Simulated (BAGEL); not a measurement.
# BCNCl2 (BCl2(CN)) at HF/STO-3G (density fitting with qzvpp-jkfit)

What is the electronic atomisation energy of BCNCl2 (BCl2(CN)) at HF/STO-3G (density fitting with qzvpp-jkfit)? 

The results are computed with BAGEL 1.2.2.

14 further runs of the same task are left out: 2 that didn't finish, 12 set aside as unsound or not needed.

### 1 The system as given

BCNCl2 has 5 atoms, charge 0, and is taken as a singlet. As SMILES, `N#CB(Cl)Cl`. Geometry: relaxed at GFN2-xTB.

Bond lengths: B1–Cl2 1.711 Å, B1–Cl3 1.712 Å, B1–C4 1.530 Å, C4–N5 1.147 Å. Angles: Cl2–B1–Cl3 121.4°, Cl2–B1–C4 119.4°, Cl3–B1–C4 119.3°, B1–C4–N5 179.9°.

### 2 The energy at HF/STO-3G (density fitting with qzvpp-jkfit)

File job.json:

```json
{ "bagel": [

{
  "title": "molecule",
  "basis": "sto-3g",
  "df_basis": "qzvpp-jkfit",
  "angstrom": true,
  "geometry": [
    { "atom": "B", "xyz": [       0.253340,       0.438150,       0.006010 ] },
    { "atom": "Cl", "xyz": [       1.963610,       0.419120,       0.054330 ] },
    { "atom": "Cl", "xyz": [      -0.620890,       1.910200,      -0.020890 ] },
    { "atom": "C", "xyz": [      -0.511540,      -0.887200,      -0.013590 ] },
    { "atom": "N", "xyz": [      -1.084520,      -1.880260,      -0.025860 ] }
  ]
},

{ "title": "hf" },

{ "title": "print", "file": "orbitals.molden", "orbitals": true }

]}
```

On the command line:

```
$ BAGEL_NUM_THREADS=1 BAGEL job.json > job.out
```

Output:

```text
* using 1 threads per process

  ===============================================================
  ===============================================================

  *** Geometry ***

  { "atom" : "B", "xyz" : [      0.478743,      0.827984,      0.011357 ] },
  { "atom" : "Cl", "xyz" : [      3.710685,      0.792022,      0.102669 ] },
  { "atom" : "Cl", "xyz" : [     -1.173312,      3.609755,     -0.039476 ] },
  { "atom" : "C", "xyz" : [     -0.966671,     -1.676565,     -0.025681 ] },
  { "atom" : "N", "xyz" : [     -2.049446,     -3.553176,     -0.048868 ] },

  Number of auxiliary basis functions:      483

  Since a DF basis is specified, we compute 2- and 3-index integrals:
    o Being stored without compression. Storage requirement is 0.004 GB

  Number of basis functions:       33
  Number of electrons      :       52

    * METHOD: MOLECULE                             0.15

  *** RHF ***

  === Nuclear Repulsion ===
   212.0119779631

      * DIIS with orbital gradients will be used.

  === RHF iteration (sto-3g) ===
      0      -1024.53883511          0.02642558           0.03
      1      -1024.62535364          0.02252887           0.03
      2      -1024.73943604          0.00198670           0.03
      3      -1024.74091113          0.00049667           0.03
      4      -1024.74109331          0.00013765           0.03
      5      -1024.74110954          0.00005922           0.03
      6      -1024.74111310          0.00002553           0.03
      7      -1024.74111384          0.00000281           0.03
      8      -1024.74111384          0.00000108           0.03
      9      -1024.74111384          0.00000045           0.03
     10      -1024.74111384          0.00000008           0.03
     11      -1024.74111384          0.00000002           0.03
     12      -1024.74111384          0.00000001           0.03
    * SCF iteration converged.

    * Permanent dipole moment:
           (   -0.193215,    -0.329912,    -0.004061) a.u.

    * METHOD: HF                                   0.43

    * METHOD: PRINT                                0.00

  ===============================================================
```

Wall time 0.74 s (1 thread of Arm Neoverse V2, shared host).

### 3 The B atom

File job.json:

```json
{ "bagel": [

{
  "title": "molecule",
  "basis": "sto-3g",
  "df_basis": "qzvpp-jkfit",
  "angstrom": true,
  "geometry": [
    { "atom": "B", "xyz": [    0.000000,    0.000000,    0.000000 ] }
  ]
},
{ "title": "uhf", "nopen": 1 },
{ "title": "print", "file": "orbitals.molden", "orbitals": true }

]}
```

Run the same way, it converges to -24.14912 Eh (log not shown).

### 4 The C atom at the same level

File calc.json:

```json
{ "bagel" : [

{
  "title" : "molecule",
  "basis" : "sto-3g",
  "df_basis" : "qzvpp-jkfit",
  "angstrom" : true,
  "geometry" : [
    { "atom" : "C", "xyz" : [       0.000000,       0.000000,       0.000000 ] }
  ]
},

{ "title" : "uhf", "charge" : 0, "nopen" : 2 },

{ "title" : "print", "file" : "orbitals.molden", "orbitals" : true }

]}
```

Run the same way, it converges to -37.19852 Eh (log not shown).

### 5 The Cl atom, same level

File hf.json:

```json
{ "bagel": [

{
  "title": "molecule",
  "basis": "sto-3g",
  "df_basis": "qzvpp-jkfit",
  "angstrom": "true",
  "geometry": [
    { "atom": "Cl", "xyz": [    0.000000,    0.000000,    0.000000 ] }
  ]
},
{
  "title": "uhf",
  "nopen": 1
},
{
  "title": "print",
  "file": "orbitals.molden",
  "orbitals": "true"
}

]}
```

Run the same way, it converges to -454.54245 Eh (log not shown).

### 6 The N atom at the same level

File input.json:

```json
{ "bagel" : [

{
  "title" : "molecule",
  "basis" : "sto-3g",
  "df_basis" : "qzvpp-jkfit",
  "angstrom" : "true",
  "geometry" : [
    { "atom" : "N", "xyz" : [       0.000000,       0.000000,       0.000000 ] }
  ]
},

{ "title" : "uhf", "nopen" : 3 },

{ "title" : "print", "file" : "orbitals.molden", "orbitals" : "true" }

]}
```

Run the same way, it converges to -53.71912 Eh (log not shown).

### 7 Summary of results

At HF/STO-3G (density fitting with qzvpp-jkfit):

| quantity | value |
| --- | --- |
| molecule: total energy | -1024.74111 Eh |
| molecule: dipole moment | 0.97 D |
| molecule: HOMO energy | -11.93 eV |
| molecule: LUMO energy | 3.22 eV |
| molecule: HOMO–LUMO gap | 15.15 eV |
| B atom: total energy | -24.14912 Eh |
| B atom: dipole moment | 0.00 D |
| B atom: ⟨S²⟩ | 0.750 |
| C atom: total energy | -37.19852 Eh |
| C atom: dipole moment | 0.00 D |
| C atom: ⟨S²⟩ | 2.000 |
| Cl atom: total energy | -454.54245 Eh |
| Cl atom: dipole moment | 0.00 D |
| Cl atom: ⟨S²⟩ | 0.750 |
| N atom: total energy | -53.71912 Eh |
| N atom: dipole moment | 0.00 D |
| N atom: ⟨S²⟩ | 3.750 |
| electronic atomisation energy | 16.040 eV |

**Reading.** Taking the molecule apart into free atoms costs 16.04 eV (1548 kJ/mol), before zero-point energy and without spin-orbit coupling. Hartree–Fock lacks the correlation of the bonding pairs, which as a rule makes this value much too low; in minimal bases other errors can mask that. In a minimal basis such a difference can be off by several eV, whatever the method.
